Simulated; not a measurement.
**W2SeS3: what a guessed cell relaxes into**

Where does this trial cell of W2SeS3 go when cell and atoms are let free?

Program: an electronic-structure code. Level of theory: DFT PBE, scalar-relativistic, plane waves, PAW. These are calculated values, not measurements.

1 further run of the same task is left out (set aside as unsound or not needed).

## (1) Starting point

Symmetry: P4/mmm, No. 123, tetragonal system. The conventional cell has a = 4.603 Å, b = 4.603 Å, c = 7.313 Å, α = 90.00°, β = 90.00°, γ = 90.00°. W (site symmetry 4mm) is surrounded by 5 S at 2.34 to 2.65 Å and 1 W at 2.64 Å. Se (site symmetry 4/mmm) is surrounded by 4 S at 3.25 Å. S (site symmetry mmm) is surrounded by 4 W at 2.65 Å. S (site symmetry 4/mmm) is surrounded by 2 W at 2.34 Å.

Structure file:

```
CELL_PARAMETERS angstrom
4.60308 0.00000 0.00000
0.00000 4.60308 0.00000
0.00000 0.00000 7.31345
ATOMIC_POSITIONS crystal
W 0.50000 0.50000 0.18026
W 0.50000 0.50000 0.81974
Se 0.00000 0.00000 0.50000
S 0.00000 0.50000 0.00000
S 0.50000 0.00000 0.00000
S 0.50000 0.50000 0.50000
```

Recipe of the guess: random cell by space group and Wyckoff sites (P4/mmm, No. 123). Its size is a rough estimate.

## (2) Probe: one point on a coarse mesh

input.yaml

```yaml
crystal:
  lattice:
    - [4.60307778, 0.0, 0.0]
    - [0.0, 4.60307778, 0.0]
    - [0.0, 0.0, 7.31345395]
  atoms:
    - { symbol: W, position: [0.5, 0.5, 0.18026157] }
    - { symbol: W, position: [0.5, 0.5, 0.81973843] }
    - { symbol: Se, position: [0.0, 0.0, 0.5] }
    - { symbol: S, position: [0.0, 0.5, 0.0] }
    - { symbol: S, position: [0.5, 0.0, 0.0] }
    - { symbol: S, position: [0.5, 0.5, 0.5] }
basis:
  ecutwfc: 420
kpoints:
  mp_grid: { grid: [4, 4, 4] }
hamiltonian:
  xc: pbe
scf:
  occupations: { method: gaussian, width: 0.1 }
  lower_state_search: "off"
output:
  forces: true
  stress: true
  eigenvalues: true
```

Run with:

```bash
> dft run input.yaml --threads 1 --pin off --max-ram 2560MiB --backend cpu --events-out ev --progress --plain --runs-dir out
```

The log of the run, cut to the lines that bear on the results:

```text
Warning: RAYON_NUM_THREADS=1 ignored (pool sized by the plan → 1); use --threads N
[...]
Pseudopotentials: kind: paw
Pseudopotential: W, paw, valence charge 14, recommended cutoff 420 eV (normal), W.paw
Pseudopotential: Se, paw, valence charge 16, recommended cutoff 420 eV (normal), Se.paw
Pseudopotential: S, paw, valence charge 6, recommended cutoff 420 eV (normal), S.paw
Functional definition: PBE
[...]
Crystal: 6 atoms, lattice volume = 154.960 Å³
Basis set: ecut = 420 eV, 3009 PW (Γ), exchange–correlation on 64×64×100 points (8 copies of the dense FFT grid, shifted against one another)
Bands: 38, of which v1, the nominal top of the filled ones, is band 31 counted from 1 (30 counted from 0)
Symmetry: 16 space group operations
Space group: P4/mmm (ITA 123), of the structure as read, at distance tolerance 5.4e-5 Å
k-points: 18 of 64
[...]
SCF iter   1: F=—  HF=-28938.969944 eV  |F-HF|=—  |Δ(HF+E_count)|=         —  Δρ=1.99e-2  dr2=2.24e0  ethr=1.77e-3  ⟨swp⟩=5.7  Hψ=2745  notcnv=0
[...]
SCF iter   9: F=-28938.840355 eV  HF=-28938.840355 eV  |F-HF|=3.23e-8  |Δ(HF+E_count)|=   1.92e-8  Δρ=4.04e-6  dr2=4.81e-8  ethr=1.61e-10  ⟨swp⟩=6.8  Hψ=2436  notcnv=0
[...]
SCF converged after 9 iterations
Free energy (F): -28938.840355 eV
[...]
E sigma→0 (E₀):  -28938.810789 eV
Entropy (-TS):   -0.059133 eV (-9.856 meV/atom)
Fermi energy:    7.134948 eV
[...]
--- Forces (eV/Å), atoms counted from 1 ---
  atom   1  W      0.00000000     0.00000000    -2.15783018
  atom   2  W      0.00000000     0.00000000     2.15783018
  atom   3  Se    -0.00000000     0.00000000     0.00000000
  atom   4  S      0.00000000     0.00000000     0.00000000
  atom   5  S     -0.00000000    -0.00000000     0.00000000
  atom   6  S      0.00000000     0.00000000     0.00000000
[...]
--- Stress (GPa, compression-positive) ---
       -9.905975       0.000000       0.000000
        0.000000      -9.905975       0.000000
        0.000000       0.000000     -13.121297
  P = ⅓ Tr σ = -10.9777 GPa (-109.777 kbar)
--- Band table (eV; the first three rows and the last of 18) ---
[...]
```

It took 19 s on 1 thread of Intel Xeon at 2.50GHz (Skylake/Cascade Lake), shared host; peak memory 0.45 GiB.

Read-out: pressure -11.0 GPa, largest force 2.16 eV/Å, gap on this mesh none (metal). A guess like this is first relaxed loosely on the coarse mesh.

## (3) A loose first relaxation

Changes to input.yaml since step 2:

```diff
@@ -25 +25,9 @@
   eigenvalues: true
+  populations: true
+magnetization:
+  spin_polarized: true
+relax:
+  adjacent_minimum: "off"
+  f_tol: 0.04
+  max_steps: 70
+  cell: { stress_tol: 0.4 }
```

Run with:

```bash
> dft run input.yaml --threads 1 --pin off --max-ram 2560MiB --backend cpu --events-out ev --progress --plain --runs-dir out
```

The log of the run:

```text
Warning: RAYON_NUM_THREADS=1 ignored (pool sized by the plan → 1); use --threads N
band count auto-derived: 41 (N_el = 62.0; filled up to band 31; 38 by the electrons, moments and atoms)
Engine: dft, x86_64-unknown-linux-gnu
[... 5 set-up lines as earlier in the session ...]
  parameter kappa = 0.804
  parameter beta = 0.06672455060314922
  exchange = pbe_x(kappa = kappa, mu = beta*pi^2/3)
  correlation = pbe_c(beta = beta)
Crystal: 6 atoms, lattice volume = 154.960 Å³
Basis set: ecut = 420 eV, 3009 PW (Γ), exchange–correlation on 64×64×100 points (8 copies of the dense FFT grid, shifted against one another)
Bands: 41, of which v1, the nominal top of the filled ones, is band 31 counted from 1 (30 counted from 0)
[... 2 set-up lines as earlier in the session ...]
k-points: 18 of 64
Non-local potential: W, projectors of the file, l = 0: 3, l = 1: 2, l = 2: 2, l = 3: 1
Non-local potential: Se, projectors of the file, l = 0: 2, l = 1: 2, l = 2: 3, l = 3: 1
Non-local potential: S, projectors of the file, l = 0: 2, l = 1: 2, l = 2: 2
PAW form: soft (Blöchl's): semilocal exchange-correlation on the pseudo side does not see the compensation charge
PAW one-centre angular grid: W, 590 points (default); XC on 64 Gauss nodes
PAW one-centre angular grid: Se, 590 points (default); XC on 64 Gauss nodes
PAW one-centre angular grid: S, 110 points (default); XC on 64 Gauss nodes
Initial density: superposition of atomic densities (chi_scale 0.1, normalization cell, long waves kept (reshape's long-wave potential 0.03 eV rms))
Initial wavefunctions: pseudopotential atomic-orbital guess
Functional: x = pbe(κ = 0.804, μ = 0.2195149727645171), c = pbe(β = 0.06672455060314922)
SCF iter   1: F=—  HF=-28939.659088 eV  |F-HF|=—  |Δ(HF+E_count)|=         —  Δρ=1.91e-2 (↑1.91e-2 ↓1.91e-2)  dr2=3.80e0  dr2_m=0.00e0  M=0.000 μB ∫|m|=0.000 μB  β_m=0.30  ethr=3.10e-3  ⟨swp⟩=6.1  Hψ=3049  notcnv=0
preconditioner: auto → Kerker (q_TF=auto, 2.342 Å⁻¹)  [metal: Δε(μ)=0.046 eV  Ē_g=7.212 eV  σ=0.100 eV  W_gap=0.25  n_scr=36 (ndim 8)  ℏωp=17.9 eV  f_vac=0.011  D(μ)=7.95/eV (n_scr^D=66)]
spin=Collinear: Kerker preconditioning applied to the charge; magnetization (m = ρ↑ − ρ↓) channel mixes plain (no charge-response kernel on spin).
SCF iter   2: F=—  HF=-28939.172787 eV  |F-HF|=—  |Δ(HF+E_count)|=   4.86e-1  Δρ=1.27e-2 (↑1.27e-2 ↓1.27e-2)  dr2=1.91e0  dr2_m=0.00e0  M=0.000 μB ∫|m|=0.000 μB  β_m=0.56  ethr=3.10e-3  ⟨swp⟩=2.0  Hψ=991  notcnv=0  defer=7
SCF iter   3: F=—  HF=-28932.161743 eV  |F-HF|=—  |Δ(HF+E_count)|=    7.01e0  Δρ=6.30e-2 (↑6.30e-2 ↓5.30e-2)  dr2=2.46e0  dr2_m=4.57e0  M=10.141 μB ∫|m|=10.209 μB  ethr=3.07e-3  ⟨swp⟩=2.0  Hψ=944  notcnv=0  defer=7
Mixer restart at iter 3: flushing history
SCF iter   4: F=—  HF=-28938.110235 eV  |F-HF|=—  |Δ(HF+E_count)|=         —  Δρ=2.27e-2 (↑2.04e-2 ↓2.27e-2)  dr2=1.68e-1  dr2_m=6.04e-1  M=5.925 μB ∫|m|=6.095 μB  β_m=0.56  ethr=3.07e-3  ⟨swp⟩=4.1  Hψ=3197  notcnv=0  defer=29
SCF iter   5: F=—  HF=-28938.582484 eV  |F-HF|=—  |Δ(HF+E_count)|=   4.72e-1  Δρ=1.27e-2 (↑1.16e-2 ↓1.27e-2)  dr2=6.94e-2  dr2_m=1.92e-1  M=5.454 μB ∫|m|=5.653 μB  β_m=0.78  ethr=2.70e-4  ⟨swp⟩=2.2  Hψ=2389  notcnv=0  defer=78
SCF iter   6: F=—  HF=-28938.839525 eV  |F-HF|=—  |Δ(HF+E_count)|=   2.57e-1  Δρ=4.67e-3 (↑4.67e-3 ↓3.73e-3)  dr2=3.89e-2  dr2_m=2.10e-2  M=4.433 μB ∫|m|=4.738 μB  β_m=0.89  ethr=1.12e-4  ⟨swp⟩=2.0  Hψ=2279  notcnv=0  defer=78
SCF iter   7: F=—  HF=-28938.865027 eV  |F-HF|=—  |Δ(HF+E_count)|=   2.55e-2  Δρ=2.52e-3 (↑2.52e-3 ↓2.00e-3)  dr2=3.97e-3  dr2_m=6.25e-3  M=4.127 μB ∫|m|=4.446 μB  β_m=0.95  ethr=6.27e-5  ⟨swp⟩=2.1  Hψ=2065  notcnv=0  defer=78
SCF iter   8: F=—  HF=-28938.881615 eV  |F-HF|=—  |Δ(HF+E_count)|=   1.66e-2  Δρ=2.32e-3 (↑2.11e-3 ↓2.32e-3)  dr2=4.90e-2  dr2_m=4.62e-3  M=3.783 μB ∫|m|=4.127 μB  β_m=0.97  ethr=6.41e-6  ⟨swp⟩=2.0  Hψ=2525  notcnv=0  defer=73  recentre
SCF iter   9: F=—  HF=-28938.886088 eV  |F-HF|=—  |Δ(HF+E_count)|=   4.47e-3  Δρ=1.22e-3 (↑1.14e-3 ↓1.22e-3)  dr2=3.93e-3  dr2_m=1.56e-3  M=3.616 μB ∫|m|=3.961 μB  β_m=0.99  ethr=6.41e-6  ⟨swp⟩=2.0  Hψ=2553  notcnv=0  defer=70
SCF iter  10: F=—  HF=-28938.893160 eV  |F-HF|=—  |Δ(HF+E_count)|=   7.07e-3  Δρ=1.31e-3 (↑1.31e-3 ↓1.02e-3)  dr2=3.27e-3  dr2_m=1.64e-3  M=3.311 μB ∫|m|=3.661 μB  β_m=0.99  ethr=6.33e-6  ⟨swp⟩=2.0  Hψ=2275  notcnv=0  defer=66
SCF iter  11: F=—  HF=-28938.903711 eV  |F-HF|=—  |Δ(HF+E_count)|=   1.06e-2  Δρ=1.51e-3 (↑1.51e-3 ↓9.72e-4)  dr2=9.41e-3  dr2_m=1.76e-3  M=2.869 μB ∫|m|=3.232 μB  β_m=0.62  ethr=5.27e-6  ⟨swp⟩=2.0  Hψ=2269  notcnv=0  defer=67
SCF iter  12: F=—  HF=-28938.913110 eV  |F-HF|=—  |Δ(HF+E_count)|=   9.40e-3  Δρ=1.85e-3 (↑1.85e-3 ↓1.38e-3)  dr2=4.15e-2  dr2_m=1.67e-3  M=2.510 μB ∫|m|=2.882 μB  β_m=0.18  ethr=5.27e-6  ⟨swp⟩=2.1  Hψ=2517  notcnv=0  defer=75  recentre
SCF iter  13: F=—  HF=-28938.909003 eV  |F-HF|=—  |Δ(HF+E_count)|=   4.11e-3  Δρ=1.13e-3 (↑1.13e-3 ↓8.80e-4)  dr2=1.82e-3  dr2_m=1.27e-3  M=2.623 μB ∫|m|=2.996 μB  β_m=0.37  ethr=5.27e-6  ⟨swp⟩=2.0  Hψ=2462  notcnv=0  defer=76
SCF iter  14: F=—  HF=-28938.915991 eV  |F-HF|=—  |Δ(HF+E_count)|=   6.99e-3  Δρ=1.23e-3 (↑6.37e-4 ↓1.23e-3)  dr2=1.70e-2  dr2_m=3.22e-4  M=2.097 μB ∫|m|=2.525 μB  β_m=0.61  ethr=2.93e-6  ⟨swp⟩=2.5  Hψ=2660  notcnv=0  defer=77  recentre
SCF iter  15: F=—  HF=-28938.915409 eV  |F-HF|=—  |Δ(HF+E_count)|=   5.83e-4  Δρ=5.45e-4 (↑2.29e-4 ↓5.45e-4)  dr2=1.85e-3  dr2_m=1.13e-4  M=2.113 μB ∫|m|=2.516 μB  β_m=0.80  ethr=2.93e-6  ⟨swp⟩=1.8  Hψ=1669  notcnv=0  defer=74
SCF iter  16: F=—  HF=-28938.915002 eV  |F-HF|=—  |Δ(HF+E_count)|=   4.07e-4  Δρ=4.05e-4 (↑2.87e-4 ↓4.05e-4)  dr2=1.28e-3  dr2_m=9.98e-5  M=2.300 μB ∫|m|=2.645 μB  β_m=0.80  ethr=2.93e-6  ⟨swp⟩=2.0  Hψ=2177  notcnv=0  defer=74
SCF iter  17: F=—  HF=-28938.915610 eV  |F-HF|=—  |Δ(HF+E_count)|=   6.08e-4  Δρ=4.66e-4 (↑1.06e-4 ↓4.66e-4)  dr2=1.98e-3  dr2_m=5.58e-5  M=2.082 μB ∫|m|=2.472 μB  β_m=0.63  ethr=2.06e-6  ⟨swp⟩=2.0  Hψ=2509  notcnv=0  defer=74
SCF iter  18: F=—  HF=-28938.915571 eV  |F-HF|=—  |Δ(HF+E_count)|=   3.89e-5  Δρ=4.45e-4 (↑7.43e-5 ↓4.45e-4)  dr2=1.68e-3  dr2_m=5.58e-5  M=2.057 μB ∫|m|=2.450 μB  β_m=0.82  ethr=2.06e-6  ⟨swp⟩=1.0  Hψ=1449  notcnv=0  defer=74
SCF iter  19: F=—  HF=-28938.915691 eV  |F-HF|=—  |Δ(HF+E_count)|=   1.20e-4  Δρ=8.65e-5 (↑2.70e-5 ↓8.65e-5)  dr2=2.73e-5  dr2_m=3.56e-6  M=2.079 μB ∫|m|=2.431 μB  β_m=0.91  ethr=2.06e-6  ⟨swp⟩=2.0  Hψ=1815  notcnv=0  defer=74
SCF iter  20: F=—  HF=-28938.915688 eV  |F-HF|=—  |Δ(HF+E_count)|=   2.98e-6  Δρ=2.37e-5 (↑2.31e-5 ↓2.37e-5)  dr2=6.42e-6  dr2_m=3.11e-7  M=2.076 μB ∫|m|=2.419 μB  β_m=0.95  ethr=4.40e-8  ⟨swp⟩=2.3  Hψ=2299  notcnv=0  defer=69
SCF iter  21: F=—  HF=-28938.915691 eV  |F-HF|=—  |Δ(HF+E_count)|=   2.82e-6  Δρ=1.25e-5 (↑1.04e-5 ↓1.25e-5)  dr2=2.94e-6  dr2_m=2.09e-8  M=2.066 μB ∫|m|=2.410 μB  β_m=0.77  ethr=1.04e-8  ⟨swp⟩=2.1  Hψ=2425  notcnv=0  defer=69
SCF iter  22: F=—  HF=-28938.915691 eV  |F-HF|=—  |Δ(HF+E_count)|=   5.77e-8  Δρ=3.25e-6 (↑2.73e-6 ↓3.25e-6)  dr2=1.97e-7  dr2_m=2.35e-9  M=2.062 μB ∫|m|=2.406 μB  β_m=0.89  ethr=4.74e-9  ⟨swp⟩=2.1  Hψ=2217  notcnv=0  defer=69
SCF iter  23: F=—  HF=-28938.915691 eV  |F-HF|=—  |Δ(HF+E_count)|=   7.55e-8  Δρ=2.58e-6 (↑2.58e-6 ↓2.05e-6)  dr2=1.42e-7  dr2_m=7.91e-10  M=2.062 μB ∫|m|=2.406 μB  β_m=0.81  ethr=1.61e-10  ⟨swp⟩=9.7  Hψ=5288  notcnv=0
SCF iter  24: F=-28938.915691 eV  HF=-28938.915691 eV  |F-HF|=9.56e-9  |Δ(HF+E_count)|=   4.60e-9  Δρ=1.46e-6 (↑6.91e-7 ↓1.46e-6)  dr2=1.71e-8  dr2_m=5.75e-10  M=2.061 μB ∫|m|=2.405 μB  ethr=1.61e-10  ⟨swp⟩=2.1  Hψ=4576  notcnv=0
SCF 1 converged in 24 iterations: F = -28938.915691 eV  dr2 = 1.71e-8
relax step   1: F+E_penalty+E_count = -28938.91569122 eV  Δ(F+E_penalty+E_count) = +0.000e0 eV  max|allowed force component| = 1.679e0 eV/Å  Δτ_max = 0.0000 Å  P = -10.383 GPa  Ω = 154.960 Å³  (24 SCF iters, dr2 threshold 1.00e-7 eV, accepted)
[... from here on, the SCF cycles and remarks between the steps are left out ...]
relax step   2: F+E_penalty+E_count = -28939.81904820 eV  Δ(F+E_penalty+E_count) = -9.034e-1 eV  max|allowed force component| = 9.636e-1 eV/Å  Δτ_max = 0.0824 Å  P = +1.369 GPa  Ω = 133.737 Å³  energy of the carried Pulay correction = +2.219e-3 eV  (11 SCF iters, dr2 threshold 6.00e-7 eV, accepted)
relax step   3: F+E_penalty+E_count = -28939.96795948 eV  Δ(F+E_penalty+E_count) = -1.489e-1 eV  max|allowed force component| = 4.902e-3 eV/Å  Δτ_max = 0.0303 Å  P = -1.131 GPa  Ω = 132.334 Å³  energy of the carried Pulay correction = +2.377e-3 eV  (11 SCF iters, dr2 threshold 6.00e-7 eV, accepted)
relax step   4: F+E_penalty+E_count = -28940.00397684 eV  Δ(F+E_penalty+E_count) = -3.602e-2 eV  max|allowed force component| = 3.434e-1 eV/Å  Δτ_max = 0.0054 Å  P = -0.090 GPa  Ω = 128.383 Å³  energy of the carried Pulay correction = +2.831e-3 eV  (29 SCF iters, dr2 threshold 6.00e-7 eV, accepted)
relax step   5: F+E_penalty+E_count = -28940.03579805 eV  Δ(F+E_penalty+E_count) = -3.182e-2 eV  max|allowed force component| = 1.819e-1 eV/Å  Δτ_max = 0.0304 Å  P = +0.890 GPa  Ω = 123.312 Å³  energy of the carried Pulay correction = +3.433e-3 eV  (12 SCF iters, dr2 threshold 6.00e-7 eV, accepted)
relax step   6: F+E_penalty+E_count = -28940.03871342 eV  Δ(F+E_penalty+E_count) = -2.915e-3 eV  max|allowed force component| = 1.450e-1 eV/Å  Δτ_max = 0.0015 Å  P = +0.022 GPa  Ω = 124.931 Å³  energy of the carried Pulay correction = +3.238e-3 eV  (7 SCF iters, dr2 threshold 6.00e-7 eV, accepted)
relax step   7: F+E_penalty+E_count = -28940.03991530 eV  Δ(F+E_penalty+E_count) = -1.202e-3 eV  max|allowed force component| = 1.550e-2 eV/Å  Δτ_max = 0.0097 Å  P = -0.115 GPa  Ω = 124.425 Å³  energy of the carried Pulay correction = +3.299e-3 eV  (7 SCF iters, dr2 threshold 6.00e-7 eV, accepted)
relax step   8: F+E_penalty+E_count = -28940.03762197 eV  Δ(F+E_penalty+E_count) = +2.293e-3 eV  max|allowed force component| = 1.518e-2 eV/Å  Δτ_max = 0.0000 Å  P = -0.122 GPa  Ω = 124.425 Å³  stress off target by 3.71e-1 GPa  SCF on the basis re-selected at this cell (its energy is not comparable with the rows above)  (5 SCF iters)
basis re-selected at this cell: Δ(F+E_penalty+E_count) = +2.293e-3 eV, ΔP = -0.007 GPa vs the last step (what re-selecting the basis moved, of the pressure what is left beyond the Pulay correction that the steps carried, after the strain that the cell walked since its last selection, with what the two solves' SCF thresholds leave and, on support functions, any second-order correction that the steps lacked; it is no measure of the basis error at this ecutwfc). The dense FFT grid was sized anew with the basis: this SCF ran on 30×30×50 points, the steps before it on 32×32×50, so part of this shift can come from that change (see relax.cell in the input reference). This SCF's stress stands 3.71e-1 GPa from its target on what of the cell is left free (relax.cell.stress_tol is 4.00e-1 GPa) and its largest allowed force component is 1.52e-2 eV/Å (relax.f_tol is 4.00e-2 eV/Å): within both
SCF converged after 5 iterations
Magnetization: 0.0000 μB (31.0000 up, 31.0000 down)
Absolute magnetization: 0.0000 μB (∫|ρ↑−ρ↓|, with the PAW one-centre terms)
Spin contamination: 0.0000 ħ² per cell (⟨S²⟩ above its minimum at these occupations)
Per-site moments (μB) at R_I (Å): [(6.535641985797926e-7, 0.9648863533257683), (6.535641985101102e-7, 0.9648863533257687), (3.291959847394863e-7, 1.2049837506671182), (1.1732030326727865e-9, 1.0081142255906606), (1.1732029500774468e-9, 1.0081142255906606), (2.9646252964810563e-8, 0.9648863533257683)]
Free energy (F): -28940.037622 eV
Harris-Foulkes:  -28940.037622 eV  (|F-HF|=3.67e-10)
Internal energy: -28940.000302 eV  (E = F + TS)
E sigma→0 (E₀):  -28940.018962 eV
Entropy (-TS):   -0.037320 eV (-6.220 meV/atom)
Fermi energy:    10.388620 eV
--- Per-component energies (eV) ---
  E_band       = -805.400666
  E_kinetic    = 1340.207304
  E_local      = -5148.238154  (includes V_loc(G=0)·N_el)
  E_nonlocal   = -504.467360
  E_hartree    = 2194.488058
  E_xc         = -924.841685
  E_vxc        = -832.262239  (∫ρ·V_xc dr)
  E_paw        = -20839.430437  (= ΣΔE_a)
  E_vpaw       = -49.615688  (= ΣTr[D̂ρ^β])
  E_aug_tail   = -0.000702  (compensation charges beyond the density's cutoff)
  E_ewald      = -5057.717326
  E_smearing   = -0.037320  (= −TS)
  E_closure    = -0.000000  (closes the sum)
  Σ components = -28940.037622   (vs F -28940.037622, Δ=0.00e0)
--- Forces (eV/Å), atoms counted from 1 ---
  atom   1  W     -0.00000000     0.00000000    -0.01517986
  atom   2  W      0.00000000     0.00000000     0.01517986
  atom   3  Se    -0.00000000     0.00000000     0.00000000
  atom   4  S     -0.00000000    -0.00000000    -0.00000000
  atom   5  S      0.00000000    -0.00000000     0.00000000
  atom   6  S     -0.00000000     0.00000000     0.00000000
  max |Σ_I F_I| component: 2.50e-29 eV/Å
--- Stress (GPa, compression-positive) ---
        0.002174      -0.000000       0.000000
       -0.000000       0.002174       0.000000
        0.000000       0.000000      -0.371073
  P = ⅓ Tr σ = -0.1222 GPa (-1.222 kbar)
--- Band table (eV; the first three rows and the last of 36) ---
  k-point 0 ↑: bands = ["-64.1197", "-64.0650", "-37.5374", "-37.5362", "-37.4552", "-37.4552", "-37.4286", "-28.8187", "-28.4164", "-28.4164", "-28.3219", "-28.3219", "-28.1095", "-5.1670", "-4.0827", "-2.3627", "-0.9612", "3.1820", "3.1820", "3.4367", "5.0724", "5.3261", "5.9959", "5.9959", "7.5694", "9.1268", "9.1268", "9.2075", "9.2460", "10.4614", "10.4614", "10.6024", "11.1819", "11.3208", "11.3208", "11.8722", "14.2282", "14.2282", "15.1088", "15.1540", "15.4218"]
[... 3 lines left out ...]
--- Relaxed structure (7 steps of the walk, 7 accepted, 1 SCFs on fresh bases) ---
  F+E_penalty+E_count = -28940.03762197 eV   max|allowed force component| = 1.518e-2 eV/Å   (the final SCF, on the basis selected at the relaxed cell)
  cell:  # Å, volume = 124.4247 Å³
    - [4.13116209123064, -2.4757512411227673e-34, 0.0]
    - [-1.5679757860444194e-33, 4.13116209123064, 0.0]
    - [0.0, 0.0, 7.290582198294561]
  atoms:
    - { symbol: W, position: [0.49999999999999994, 0.49999999999999994, 0.1791588972342884] }
    - { symbol: W, position: [0.49999999999999994, 0.49999999999999994, 0.8208411027657118] }
    - { symbol: Se, position: [-1.6623485471111695e-34, 8.362561641295398e-35, 0.5] }
    - { symbol: S, position: [2.2078558763261274e-34, 0.49999999999999994, 3.360279480942758e-19] }
    - { symbol: S, position: [0.49999999999999994, -8.880114316163837e-36, 3.360279480942758e-19] }
    - { symbol: S, position: [0.49999999999999994, 0.49999999999999994, 0.5] }
--- Löwdin populations: 6 sites ---
  site symbol       q [e]    m [muB]
     0      W     13.5425     0.0000
     1      W     13.5425     0.0000
     2     Se     16.1902     0.0000
     3      S      6.0380     0.0000
     4      S      6.0380     0.0000
     5      S      6.1402     0.0000
  spilling = 0.008203 (of n_electrons = 62.000000)
```

Wall time 7.7 min (1 thread of Intel Xeon at 2.50GHz (Skylake/Cascade Lake), shared host); peak memory 0.56 GiB.

Relaxation path:

| step | E - E(step 1) (eV/cell) | largest force component (eV/Å) | pressure (GPa) | volume (Å³) |
| --- | --- | --- | --- | --- |
| 1 | 0.0000 | 1.6794 | -10.38 | 154.96 |
| 2 | -0.9034 | 0.9636 | 1.37 | 133.74 |
| 3 | -1.0523 | 0.0049 | -1.13 | 132.33 |
| 4 | -1.0883 | 0.3434 | -0.09 | 128.38 |
| 5 | -1.1201 | 0.1819 | 0.89 | 123.31 |
| 6 | -1.1230 | 0.1450 | 0.02 | 124.93 |
| 7 | -1.1242 | 0.0155 | -0.12 | 124.42 |
| 8 | -1.1219 | 0.0152 | -0.12 | 124.42 |

Step 1 is the start. Step 8 repeats the geometry before it on a plane-wave basis chosen anew for that cell, so its energy need not be comparable with the rows above.

|  | before | after | change |
| --- | --- | --- | --- |
| a (Å) | 4.603 | 4.131 | -10.3 % |
| b (Å) | 4.603 | 4.131 | -10.3 % |
| c (Å) | 7.313 | 7.291 | -0.3 % |
| volume (Å³/atom) | 25.83 | 20.74 | -19.7 % |
| shortest distance (Å) | 2.338 | 2.339 | 0.0 % |
| space group (0.01 Å) | P4/mmm | P4/mmm | same |

The run keeps the 16 symmetry operations of the start, so it could not have lowered the symmetry.

By site:

```csv
atom,Löwdin electrons
W1,13.54
W2,13.54
Se3,16.19
S4,6.04
S5,6.04
S6,6.14
```

The Löwdin counts miss 0.51 of the 62 electrons, which the atomic orbitals do not span, so they are no charges.

[end of part 1 of 2]
